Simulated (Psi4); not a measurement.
**MnCl2 (SMILES [Cl][Mn][Cl]): UB3LYP/6-31G(d) (spherical functions)**

What is the energy change on altering one bond length of MnCl2 at UB3LYP/6-31G* (spherical functions)? 

Program for the calculation: Psi4 1.11.

1 further run of the same task is left out (it didn't finish).

### 1 The system as given

The species is MnCl2 (3 atoms), meant as a sextet with charge 0. SMILES: `[Cl][Mn][Cl]`. Geometry: a GFN2-xTB relaxation, a rough one for these elements and not checked as a minimum.

Bond lengths: Mn1–Cl2 1.976 Å, Mn1–Cl3 1.975 Å. Angles: Cl2–Mn1–Cl3 179.4°.

### 2 Energy and gradient at UB3LYP/6-31G(d) (spherical functions)

Input file job.dat:

```
memory 1600 mb

molecule {
  0 6
  Mn    -0.006010    -0.003470    -0.000290
  Cl    -0.011780    -0.016540     1.975390
  Cl     0.017790     0.020000    -1.975100
  units angstrom
  symmetry c1
  no_reorient
  no_com
}

set {
  basis                6-31G*
  reference            uks
  puream               true
  e_convergence        1e-09
  d_convergence        1e-08
  scf_type             pk
  dft_radial_points    99
  dft_spherical_points 590
  maxiter              200
}

e, wfn = gradient("b3lyp", return_wfn=True)
```

Started as:

```
$ psi4 -n 1 job.dat job.out
```

job.out:

```text
[...]
  Running in c1 symmetry.
[...]
  Nuclear repulsion =  266.409103819903294
[...]
  Multiplicity = 6
[...]
  Nalpha       = 32
  Nbeta        = 27
[...]
    Number of basis functions: 70
[...]
   @UKS iter   1: -2062.05808479769485    8.72026e+00   6.50413e-02 ADIIS/DIIS
[...]
   @UKS iter  19: -2071.38180135794391   -3.63798e-12   5.42357e-09 DIIS
[...]
   @S^2 Observed:                8.759596054E+00
[...]
    Orbital Energies [Eh]
    ---------------------
    Alpha Occupied:
       1A   -235.518803     2A   -101.506700     3A   -101.506629
       4A    -27.408240     5A    -23.481629     6A    -23.481629
       7A    -23.476949     8A     -9.445155     9A     -9.445062
      10A     -7.202228    11A     -7.202142    12A     -7.200932
      13A     -7.200932    14A     -7.200844    15A     -7.200844
      16A     -3.324645    17A     -2.191765    18A     -2.190914
      19A     -2.190914    20A     -0.830282    21A     -0.808375
      22A     -0.450647    23A     -0.423602    24A     -0.423599
      25A     -0.372243    26A     -0.372243    27A     -0.351716
      28A     -0.346452    29A     -0.346449    30A     -0.307740
      31A     -0.282240    32A     -0.282237
[...]
  @UKS Final Energy: -2071.38180135794391
   => Energetics <=
    Nuclear Repulsion Energy =            266.4091038199032937
    One-Electron Energy =               -3388.5150952285848689
    Two-Electron Energy =                1138.3932124226166707
    DFT Exchange-Correlation Energy =     -87.6690223718785830
    Empirical Dispersion Energy =           0.0000000000000000
    VV10 Nonlocal Energy =                  0.0000000000000000
    Total Energy =                      -2071.3818013579439139
[...]
 Multipole Moments:
 ------------------------------------------------------------------------------------
     Multipole            Electronic (a.u.)      Nuclear  (a.u.)        Total (a.u.)
 ------------------------------------------------------------------------------------
 L = 1.  Multiply by 2.5417464519 to convert [e a0] to [Debye]
 Dipole X            :          0.0763630           -0.0908580           -0.0144950
 Dipole Y            :          0.0444233           -0.0527801           -0.0083568
 Dipole Z            :          0.0028356           -0.0043842           -0.0015486
 Magnitude           :                                                    0.0168029
[...]
  -Total Gradient:
     Atom            X                  Y                   Z
    ------   -----------------  -----------------  -----------------
       1        0.000737785402     0.000427616221    -0.000380104948
       2        0.000351736535     0.000675281933    -0.095800523836
       3       -0.001087166170    -0.001101539414     0.096180763644
[...]
```

Wall time 32 s (1 thread of Intel Xeon Platinum 8259CL at 2.50GHz (Skylake/Cascade Lake), shared host); peak memory 0.52 GiB.

### 3 The distorted shape

Input file cl2mn.xyz:

```xyz
3
Cl2Mn
Mn    -0.025050    -0.022246     1.579591
Cl    -0.030820    -0.035316     3.555271
Cl     0.017790     0.020000    -1.975100
```

Input file cl2mn.py:

```python
import psi4

psi4.set_memory(1600000000)
psi4.set_num_threads(1)
psi4.core.set_output_file('cl2mn.out', False)

with open('cl2mn.xyz') as f:
    atoms = ''.join(f.readlines()[2:])
molecule = psi4.geometry('0 6\n' + atoms + 'symmetry c1')

options = {'reference': 'uks', 'puream': True, 'e_convergence': 1e-09, 'd_convergence': 1e-08, 'scf_type': 'pk', 'dft_radial_points': 99, 'dft_spherical_points': 590, 'maxiter': 200}
psi4.set_options(options)

e, wfn = psi4.gradient('b3lyp/6-31G*', return_wfn=True)
psi4.oeprop(wfn, 'QUADRUPOLE', 'MULLIKEN_CHARGES', 'LOWDIN_CHARGES')
print('gradient / Eh bohr^-1')
print(e.np.round(6))
print(f'energy = {wfn.energy():.10f} Eh')
```

Started as:

```
$ python cl2mn.py
```

cl2mn.out:

```text
[...]
  Running in c1 symmetry.
[...]
  Nuclear repulsion =  204.741649044258850
[...]
  Multiplicity = 6
[...]
  Nalpha       = 32
  Nbeta        = 27
[...]
    Number of basis functions: 70
[...]
   @UKS iter   1: -2061.42614578795701    8.87251e+00   6.32025e-02 DIIS/ADIIS
[...]
   @UKS iter  23: -2071.29734864617467   -4.09273e-12   3.82306e-09 DIIS
[...]
   @S^2 Observed:                8.786755946E+00
[...]
    Orbital Energies [Eh]
    ---------------------
    Alpha Occupied:
       1A   -235.593264     2A   -101.560446     3A   -101.441248
       4A    -27.477728     5A    -23.551355     6A    -23.551355
       7A    -23.547265     8A     -9.498392     9A     -9.368022
      10A     -7.256179    11A     -7.253878    12A     -7.253878
      13A     -7.128355    14A     -7.123238    15A     -7.123238
      16A     -3.396020    17A     -2.263178    18A     -2.263177
      19A     -2.260253    20A     -0.870574    21A     -0.695397
      22A     -0.485377    23A     -0.467384    24A     -0.467383
      25A     -0.442715    26A     -0.442715    27A     -0.371531
      28A     -0.360336    29A     -0.360336    30A     -0.251142
      31A     -0.233909    32A     -0.233909
[...]
  @UKS Final Energy: -2071.29734864617467
   => Energetics <=
    Nuclear Repulsion Energy =            204.7416490442588497
    One-Electron Energy =               -3264.2248678652094895
    Two-Electron Energy =                1075.7381730955994499
    DFT Exchange-Correlation Energy =     -87.5523029208235926
    Empirical Dispersion Energy =           0.0000000000000000
    VV10 Nonlocal Energy =                  0.0000000000000000
    Total Energy =                      -2071.2973486461746688
[...]
  -Total Gradient:
     Atom            X                  Y                   Z
    ------   -----------------  -----------------  -----------------
       1        0.001103516176     0.116407018368    -0.000000000000
       2       -0.000521604098    -0.082136704988     0.000000000000
       3       -0.000583342329    -0.034263567913    -0.000000000000
[...]
 Multipole Moments:
 ------------------------------------------------------------------------------------
     Multipole            Electronic (a.u.)      Nuclear  (a.u.)        Total (a.u.)
 ------------------------------------------------------------------------------------
 L = 1.  Multiply by 2.5417464519 to convert [e a0] to [Debye]
 Dipole X            :          0.0993884           -0.0421992            0.0571892
 Dipole Y            :          4.0617630           -1.4271485            2.6346146
 Dipole Z            :          0.0000000           -0.0000000            0.0000000
 Magnitude           :                                                    2.6352352
 L = 2.  Multiply by 1.3450342976 to convert [e a0^2] to [Debye ang]
 Quadrupole XX       :        -29.3784668            0.1757436          -29.2027231
 Quadrupole XY       :        -12.9595172           12.6582689           -0.3012484
[...]
  Mulliken Charges: (a.u.)
   Center  Symbol    Alpha    Beta     Spin     Total
       1    MN    14.57790  9.55084  5.02706  0.87126
       2    CL     8.69996  8.60811  0.09186 -0.30807
       3    CL     8.72213  8.84105 -0.11892 -0.56318
   Total alpha = 32.00000, Total beta = 27.00000, Total charge =  0.00000
  Lowdin Charges: (a.u.)
   Center  Symbol    Alpha    Beta     Spin     Total
       1    MN    14.66693  9.68310  4.98383  0.64997
       2    CL     8.63113  8.49867  0.13246 -0.12980
       3    CL     8.70194  8.81823 -0.11629 -0.52017
[...]
```

Standard output:

```text
gradient / Eh bohr^-1
[[ 0.001104  0.116407 -0.      ]
 [-0.000522 -0.082137  0.      ]
 [-0.000583 -0.034264 -0.      ]]
energy = -2071.2973486462 Eh
```

Run time: 37 s. Hardware: 1 thread of Intel Xeon Platinum 8259CL at 2.50GHz (Skylake/Cascade Lake), shared host; peak memory 0.49 GiB.

### 4 Results

At UB3LYP/6-31G* (spherical functions):

| quantity | value |
| --- | --- |
| first shape: total energy | -2071.38180 Eh |
| first shape: dipole moment | 0.04 D |
| first shape: HOMO energy (highest over α and β) | -7.68 eV |
| first shape: LUMO energy (lowest over α and β) | -3.51 eV |
| first shape: ⟨S²⟩ | 8.760 |
| first shape: largest force on an atom | 4.946 eV/Å |
| distorted shape: total energy | -2071.29735 Eh |
| distorted shape: dipole moment | 6.70 D |
| distorted shape: HOMO energy (highest over α and β) | -6.36 eV |
| distorted shape: LUMO energy (lowest over α and β) | -4.72 eV |
| distorted shape: ⟨S²⟩ | 8.787 |
| distorted shape: largest force on an atom | 5.986 eV/Å |
| energy change with the Mn1–Cl3 bond stretched from 1.975 to 3.555 Å | 2.298 eV |

What this shows: With the Mn1–Cl3 bond stretched from 1.975 to 3.555 Å the energy rises by 2.30 eV (222 kJ/mol). The first shape isn't relaxed at this level, so the change isn't measured from a minimum. The largest force (first shape) is 4.95 eV/Å: the shape isn't a stationary point for this species at this level.
